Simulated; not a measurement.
# C2H5FGe: the cost of one run

Computed with the Python package of the program. Level of theory: Hartree-Fock/def2-SVPD.

**1. The system**

Bond lengths: F1–C2 1.419 Å, C2–C3 1.436 Å, C2–Ge4 1.925 Å, C3–Ge4 1.881 Å, C2–H5 1.108 Å, C3–H6 1.128 Å, C3–H7 1.123 Å, Ge4–H8 1.572 Å, Ge4–H9 1.536 Å. Angles (14 of 18 angles, heavy atoms first): F1–C2–C3 111.8°, F1–C2–Ge4 111.6°, C3–C2–Ge4 66.2°, C2–C3–Ge4 69.5°, C2–Ge4–C3 44.3°, F1–C2–H5 119.9°, C3–C2–H5 117.1°, Ge4–C2–H5 118.5°, C2–C3–H6 115.3°, C2–C3–H7 116.8°, Ge4–C3–H6 114.2°, Ge4–C3–H7 117.2°, C2–Ge4–H8 117.3°, C2–Ge4–H9 121.7°.

Input file c2h5fge.xyz:

```xyz
9

F     0.62230   -0.43890   -1.90430
C     0.04220    0.39900   -0.91680
C     0.73510    0.30350    0.33690
Ge   -0.90070   -0.62170    0.41500
H    -0.35400    1.39470   -1.19950
H     1.64420   -0.36400    0.33650
H     0.82100    1.24690    0.94020
H    -1.84340    0.16710    1.39530
H    -0.67820   -2.13290    0.57970
```

**2. The code**

The input, ip_c2h5fge.py:

```python
'''Removing and adding an electron on C2H5FGe at fixed geometry.'''

from dataclasses import dataclass

import dft as az


@dataclass
class Settings:
    basis: str = 'def2-SVPD'
    functional: str = 'hf'


opts = Settings()


def energy(molecule, charge=0, unpaired=0):
    calc = (
        molecule.calculation()
        .basis(gaussian=opts.basis)
        .functional(opts.functional)
    )
    if charge:
        calc = calc.charge(charge)
    if unpaired:
        calc = calc.spin('collinear', total=unpaired)
    return calc.run(threads=1).report['free_energy_ev']


def main() -> None:
    geometry = az.Crystal.molecule_from_extxyz('c2h5fge.xyz')

    # delta-SCF style differences, no relaxation
    parent = energy(geometry, 0, 0)
    cation = energy(geometry, 1, 1)
    print(f'E(N)   = {parent:.5f} eV')
    print(f'E(N-1) = {cation:.5f} eV  (1 unpaired)')
    print(f'vertical ionisation energy {cation - parent:.3f} eV')
    anion = energy(geometry, -1, 1)
    print(f'E(N+1) = {anion:.5f} eV  (1 unpaired)')
    print(f'vertical electron affinity {parent - anion:.3f} eV' + ('' if anion < parent else ' (unbound in this basis)'))
    print(f'fundamental gap IP - EA = {cation + anion - 2 * parent:.3f} eV')


if __name__ == '__main__':
    main()
```

**3. Running it**

Run with:

```bash
> python ip_c2h5fge.py
```

What time and memory should one allow on 1 thread of Arm Neoverse V2, shared host?

About 25 s, with a peak of 0.67 GiB.
